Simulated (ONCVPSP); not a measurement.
**An ONCV potential for carbon, from input to tests**

Aim: build the potential from the settings below, then test how well it stands in for the atom: other configurations, scattering, ghost states and the plane-wave cutoff that it needs.

Program: ONCVPSP 4.0.1.1 (patched build). Reference atom: PBE, scalar-relativistic, spherical and spin-unpolarised. All values are calculated.

## Step 1: Settings

The settings as typed:

```json
{
 "element": "carbon (C, Z = 6)",
 "type": "optimised norm-conserving Vanderbilt (ONCV)",
 "frozen core": "[He]",
 "valence charge": "4",
 "reference configuration": "2s2 2p2",
 "partial waves": "2s: rc 0.85 bohr, ncon 4, nbas 7, qcut 7.9 1/bohr, 2 projectors, debl 1.4 Ha; 2p: rc 3.05 bohr, ncon 4, nbas 8, qcut 4.6 1/bohr, 3 projectors, debl 1.3 Ha; d scattering state at 0.03 Ha: rc 3.00 bohr, ncon 4, nbas 8, qcut 3 1/bohr, 2 projectors, debl 1.7 Ha",
 "local potential": "polynomial inside 0.80 bohr (lpopt 5, dvloc0 3 Ha)",
 "core correction": "not asked for"
}
```

The outer shells as boxes (Hund's rule for the drawing; the calculation is spin-unpolarised):

```
[He] core
2s [↑↓]
2p [↑ ][↑ ][  ]
```

An earlier all-electron run gives the scale for the radii.

All-electron outer shells of the reference configuration (PBE, scalar-relativistic, ld1.x):

| shell | level (eV) | outermost node (bohr) | outermost maximum (bohr) |
| --- | --- | --- | --- |
| 1s | -273.38 | – | 0.17 |
| 2s | -13.75 | 0.38 | 1.22 |
| 2p | -5.29 | – | 1.20 |

## Step 2: Generation

The input, C.dat:

```
# ATOM AND REFERENCE CONFIGURATION
# atsym  z   nc   nv     iexc    psfile
  C 6.00    1    2        4      upf
#
#   n    l    f
    1    0    2.00
    2    0    2.00
    2    1    2.00
#
# PSEUDOPOTENTIAL AND OPTIMIZATION
# lmax
    2
#
#   l,   rc,      ep,       ncon, nbas, qcut
    0    0.85    0.00    4    7    7.90
    1    3.05    0.00    4    8    4.60
    2    3.00    0.03    4    8    3.00
#
# LOCAL POTENTIAL
# lloc, lpopt,  rc(5),   dvloc0
    4    5    0.80    3.00
#
# VANDERBILT-KLEINMAN-BYLANDER PROJECTORs
# l, nproj, debl
    0    2    1.40
    1    3    1.30
    2    2    1.70
#
# MODEL CORE CHARGE
# icmod, fcfact, rcfact
    0    0.00    0.00
#
# LOG DERIVATIVE ANALYSIS
# epsh1, epsh2, depsh
   -2.00    5.00    0.02
#
# OUTPUT GRID
# rlmax, drl
    6.00    0.01
#
# TEST CONFIGURATIONS
# ncnf
    4
# nvcnf
#   n    l    f
    2
    2    0    2.00
    2    1    1.00
#
    2
    2    0    2.00
    2    1    0.00
#
    2
    2    0    1.00
    2    1    0.00
#
    2
    2    0    1.00
    2    1    3.00
#
```

Launch:

```sh
oncvpsp.x < C.dat > C.out
```

Output in C.out (without the consistency checks and plot data):

```text
ONCVPSP  (Optimized Norm-Conservinng Vanderbilt PSeudopotential)
scalar-relativistic version 4.0.1.1, modified

#   n    l    f        energy (Ha)
    1    0    2.00    -1.0046540E+01
    2    0    2.00    -5.0533470E-01
    2    1    2.00    -1.9423794E-01

Reference configufation results
  iterations    25
  all-electron total energy (Ha)   -3.77648101D+01

Begin loop to  construct optimized pseudo wave functions
and semi-local pseudopoentials for all angular momenta

   Wellstate for l =  0  n =  3
     eigenvalue =   0.8947
     asymptotic potential =   1.3947
     half-point radius =  2.9735

Calculating optimized projector #   1

 for l=   0

    Fraction of norm inside rc  0.121772
    Optimizing pswf for qcut=   7.90 a_B^-1,  ecut=  31.23 Ha
    Residual kinetic energy error=  9.82D-04 Ha

    Energy error per electron        Cutoff
         Ha          eV             Ha
         0.01000     0.27211       12.07
         0.00100     0.02721       29.67
         0.00010     0.00272      154.68
         0.00001     0.00027      188.26

Calculating optimized projector #   2

 for l=   0

    Fraction of norm inside rc  0.063497
    Optimizing pswf for qcut=   7.90 a_B^-1,  ecut=  31.23 Ha
    Residual kinetic energy error=  1.73D-03 Ha

    Energy error per electron        Cutoff
         Ha          eV             Ha
         0.01000     0.27211       16.56
         0.00100     0.02721       42.89
         0.00010     0.00272      214.07
         0.00001     0.00027      255.75

   Wellstate for l =  1  n =  4
     eigenvalue =   1.1058
     asymptotic potential =   1.6058
     half-point radius =  4.9514

   Wellstate for l =  1  n =  6
     eigenvalue =   2.4058
     asymptotic potential =   2.9058
     half-point radius =  5.9293

Calculating optimized projector #   1

 for l=   1

    Fraction of norm inside rc  0.890399
    Optimizing pswf for qcut=   4.60 a_B^-1,  ecut=  10.58 Ha
    Residual kinetic energy error=  8.87D-07 Ha

    Energy error per electron        Cutoff
         Ha          eV             Ha
         0.01000     0.27211        5.40
         0.00100     0.02721        7.08
         0.00010     0.00272        8.44
         0.00001     0.00027        9.44

Calculating optimized projector #   2

 for l=   1

    Fraction of norm inside rc  0.389069
    Optimizing pswf for qcut=   4.60 a_B^-1,  ecut=  10.58 Ha
    Residual kinetic energy error=  4.90D-05 Ha

    Energy error per electron        Cutoff
         Ha          eV             Ha
         0.01000     0.27211        7.11
         0.00100     0.02721        8.76
         0.00010     0.00272       10.12
         0.00001     0.00027       23.82

Calculating optimized projector #   3

 for l=   1

    Fraction of norm inside rc  0.180593
    Optimizing pswf for qcut=   4.60 a_B^-1,  ecut=  10.58 Ha
    Residual kinetic energy error=  9.41D-04 Ha

    Energy error per electron        Cutoff
         Ha          eV             Ha
         0.01000     0.27211        8.61
         0.00100     0.02721       10.85
         0.00010     0.00272       22.55
         0.00001     0.00027       36.40

   Wellstate for l =  2  n =  3
     eigenvalue =   0.0300
     asymptotic potential =   0.5300
     half-point radius = 55.6705

   Wellstate for l =  2  n =  5
     eigenvalue =   1.7300
     asymptotic potential =   2.2300
     half-point radius =  5.2864

Calculating optimized projector #   1

 for l=   2

    Fraction of norm inside rc  0.000394
    Optimizing pswf for qcut=   3.00 a_B^-1,  ecut=   4.50 Ha
    Residual kinetic energy error=  1.19D-07 Ha

    Energy error per electron        Cutoff
         Ha          eV             Ha
         0.01000     0.27211        0.01
         0.00100     0.02721        0.09
         0.00010     0.00272        0.35
         0.00001     0.00027        1.26

Calculating optimized projector #   2

 for l=   2

    Fraction of norm inside rc  0.260146
    Optimizing pswf for qcut=   3.00 a_B^-1,  ecut=   4.50 Ha
    Residual kinetic energy error=  1.50D-02 Ha

    Energy error per electron        Cutoff
         Ha          eV             Ha
         0.01000     0.27211        5.00
         0.00100     0.02721       12.63
         0.00010     0.00272       31.08
         0.00001     0.00027       35.18

Construct Vanderbilt / Kleinmman-Bylander projectors

B matrix Hermiticity error, ll=   0
   1   2    4.3598E-05

  Orthonormal projector coefficients -3.9719E+01  3.6969E+00

B matrix Hermiticity error, ll=   1
   1   2   -2.1139E-05
   1   3   -2.1734E-05
   2   3   -3.3487E-05

  Orthonormal projector coefficients -2.2035E+00 -8.2029E-01 -4.5313E-01

B matrix Hermiticity error, ll=   2
   1   2   -3.3418E-07

  Orthonormal projector coefficients -1.2237E+02 -9.2289E-01

Pseudoatom total energy   -5.236216

Diagnostic tests using Vanderbilt-Kleinman-Bylander pseudopotentials
  1 or more projectors used as specified by nproj input data

   l    rcore       rmatch      e in        delta e   norm test  slope test

   0   0.8532584   0.8791652  -0.5053347   0.0000023   1.0000339   1.0000246
   0   0.8532584   0.8791652   0.8946653   0.0000398   1.0001494   1.0001494

   1   3.0510582   3.1436949  -0.1942379  -0.0000001   1.0000126   1.0000139
   1   3.0510582   3.1436949   1.1057621   0.0000019   1.0000356   1.0000356
   1   3.0510582   3.1436949   2.4057621   0.0000188   1.0000678   1.0000678

   2   3.0147724   3.1063074   0.0300000   0.0000005   0.9999990   0.9999990
   2   3.0147724   3.1063074   1.7300000   0.0000091   0.9999833   0.9999833

 Testing for bound ghosts
   n   l    E NL Schr. Eq   E Basis Diag.   E Cutoff

       0                       -7.240197    254.72  WARNING - GHOST(-)
   1   0       -0.505332       -0.321224    254.72

   2   1       -0.194238       -0.194167     42.49

       2                     -113.907973     37.49  WARNING - GHOST(-)

 Testing for highly-localized positive-energy ghosts
       l    <radius>/rc     E Basis Diag.   E Cutoff

Test configuration 0

   n   l     f        eae           eps        diff
   1   0  2.0000  -10.04653975
   2   0  2.0000   -0.50533470   -0.50533235    2.35D-06
   2   1  2.0000   -0.19423794   -0.19423808   -1.50D-07

    Total energies and differences
      AE_ref= -3.77648101D+01  AE_tst= -3.77648101D+01  dif=  0.00D+00
      PS_ref= -5.23621607D+00  PS_tst= -5.23621607D+00  dif=  7.99D-15
      PSP excitation error= -7.99D-15

Test configuration 1

   n   l     f        eae           eps        diff
   1   0  2.0000  -10.59828850
   2   0  2.0000   -0.94660504   -0.93832316    8.28D-03
   2   1  1.0000   -0.62491307   -0.60629728    1.86D-02

    Total energies and differences
      AE_ref= -3.77648101D+01  AE_tst= -3.73656641D+01  dif=  3.99D-01
      PS_ref= -5.23621607D+00  PS_tst= -4.84397236D+00  dif=  3.92D-01
      PSP excitation error=  6.90D-03

Test configuration 2

   n   l     f        eae           eps        diff
   1   0  2.0000  -11.33875003
   2   0  2.0000   -1.48389780   -1.44577892    3.81D-02

    Total energies and differences
      AE_ref= -3.77648101D+01  AE_tst= -3.64779494D+01  dif=  1.29D+00
      PS_ref= -5.23621607D+00  PS_tst= -3.99863002D+00  dif=  1.24D+00
      PSP excitation error=  4.93D-02

Test configuration 3

   n   l     f        eae           eps        diff
   1   0  2.0000  -12.19649715
   2   0  1.0000   -2.06185373   -2.01100511    5.08D-02

    Total energies and differences
      AE_ref= -3.77648101D+01  AE_tst= -3.47068548D+01  dif=  3.06D+00
      PS_ref= -5.23621607D+00  PS_tst= -2.27149542D+00  dif=  2.96D+00
      PSP excitation error=  9.32D-02

Test configuration 4

   n   l     f        eae           eps        diff
   1   0  2.0000  -10.08204617
   2   0  1.0000   -0.52188039   -0.52920801   -7.33D-03
   2   1  3.0000   -0.20992004   -0.21455502   -4.63D-03

    Total energies and differences
      AE_ref= -3.77648101D+01  AE_tst= -3.74532557D+01  dif=  3.12D-01
      PS_ref= -5.23621607D+00  PS_tst= -4.92328636D+00  dif=  3.13D-01
      PSP excitation error= -1.38D-03
```

Wall time 5 s (1 thread of Intel Xeon Platinum 8259CL at 2.50GHz, shared host).

Partial waves on a coarse radial grid (AE all-electron, PS pseudo):

```tsv
r (bohr)	2s AE	2s PS
0.152	-0.3478	0.0823
0.305	-0.1431	0.1843
0.458	0.1626	0.3206
0.610	0.4268	0.4655
0.762	0.6195	0.6206
0.915	0.7421	0.7421
1.068	0.8043	0.8042
1.220	0.8207	0.8207
1.372	0.8053	0.8053
1.525	0.7686	0.7686
1.678	0.7189	0.7189
1.830	0.6628	0.6628
1.982	0.6042	0.6042
2.135	0.5455	0.5455
2.288	0.4889	0.4889
2.440	0.4360	0.4360
2.592	0.3871	0.3871
2.745	0.3421	0.3421
2.898	0.3013	0.3013
3.050	0.2650	0.2650
3.202	0.2325	0.2325
3.355	0.2034	0.2034
3.508	0.1777	0.1777
3.660	0.1552	0.1552
3.812	0.1353	0.1353
3.965	0.1178	0.1178
```

## Step 3: Transferability, from the output's test configurations

The tests as a table, with energies relative to 2s2 2p2.

| valence configuration | charge | ΔE all-electron (eV) | error AE − PS (meV) |
| --- | --- | --- | --- |
| 2s2 2p1 | +1 | 10.861 | +188 |
| 2s2 2p0 | +2 | 35.018 | +1342 |
| 2s1 2p0 | +3 | 83.210 | +2536 |
| 2s1 2p3 | 0 | 8.478 | -38 |

## Step 4: Does it scatter like the atom?

Taken from the files of the generation run. The phase is arctan(r·R′/R) of the radial function R, unwrapped, with energies in Ha. A pole is an energy at which the radial function vanishes at the test radius. The pseudo phase is shifted by a multiple of π to meet the all-electron one at the reference energy. Levels narrower than the energy grid can be missing from the poles. The last column is the largest difference on the grid between −0.5 and +0.5 Ha.

```tsv
channel	radius (bohr)	reference (Ha)	poles AE	poles PS	window around the reference with phases within 0.05 rad (Ha)	largest difference near zero (rad)
s	0.86	-0.51	none	none	the whole range	0.000
p	3.09	-0.19	-0.10, 1.51, 4.20	-0.10, 1.51, 4.26	the whole range	0.000
d	3.05	0.03	1.12, 3.35	1.13, 3.76	below 3.6	0.004
```

Phases (rad) along the scan:

```tsv
E (Ha)	d AE	d PS	s AE	s PS
-1.98	1.385	1.385	0.450	0.450
-1.62	1.364	1.364	0.332	0.332
-1.26	1.334	1.335	0.200	0.200
-0.90	1.290	1.291	0.054	0.054
-0.54	1.213	1.213	-0.099	-0.099
-0.18	1.038	1.038	-0.254	-0.254
0.18	0.358	0.358	-0.403	-0.403
0.54	-1.074	-1.070	-0.541	-0.541
0.90	-1.460	-1.457	-0.666	-0.665
1.26	-1.632	-1.630	-0.775	-0.775
1.62	-1.855	-1.855	-0.869	-0.869
1.98	-3.240	-3.205	-0.951	-0.951
2.34	-4.418	-4.392	-1.021	-1.021
2.70	-4.591	-4.566	-1.082	-1.082
3.06	-4.667	-4.638	-1.135	-1.134
3.42	-4.722	-4.682	-1.181	-1.180
3.78	-4.776	-4.714	-1.222	-1.221
4.14	-4.857	-4.742	-1.258	-1.256
4.50	-5.073	-4.769	-1.290	-1.288
4.86	-6.821	-4.799	-1.318	-1.317
```

## Step 5: Plane-wave cutoff and ghosts

Read off the output, the cutoffs (Ha) at which the residual kinetic energy of the hardest occupied pseudo-wave falls to 1 and 0.1 mHa per electron: 30 Ha and 155 Ha.

The program's own ghost test: GHOST(-) flagged for s at -197.0 eV, d at -3099.6 eV; no localised positive-energy state flagged.

Cutoff (Ha) at which the first wave of each channel reaches a given error (Ha per electron):

```tsv
error	s	p	d
1.0e-02	12.1	5.4	0.0
3.2e-03	16.0	6.3	0.0
1.0e-03	29.7	7.1	0.1
3.2e-04	127.2	7.9	0.2
1.0e-04	154.7	8.4	0.4
3.2e-05	170.4	8.9	0.7
1.0e-05	188.3	9.4	1.3
```

## Step 6: Summary of results

```
                                                quantity                              value
  cutoffs for 1 and 0.1 mHa per electron, occupied waves                   30 Ha and 155 Ha
                                            bound ghosts  s at -197.02 eV, d at -3099.59 eV
                                          GHOST(+) flags                 none at low energy
                            largest test error (AE − PS)             +2536 meV, for 2s1 2p0
largest phase difference near zero energy, channels read                          0.004 rad
```

A bound ghost (s, d) makes it unfit for use: electrons can fall into a state that the atom doesn't have. The worst unpolarised test, 2s1 2p0, is off by 2536 meV on 83.2 eV; by total energies transferability rates as poor. That test lies far up in energy; among those under 40 eV, nearer to bonding, the largest error is 1342 meV. It counts as of middling hardness, with 30 Ha needed at the looser tolerance. The tighter tolerance needs 155 Ha, and converged work needs a cutoff nearer that. At the looser tolerance the 2s wave is the slowest; 2p needs 7 Ha. Near zero energy the phases of the channels with partial waves agree within 0.004 rad. All of this concerns the isolated atom, not yet a solid.
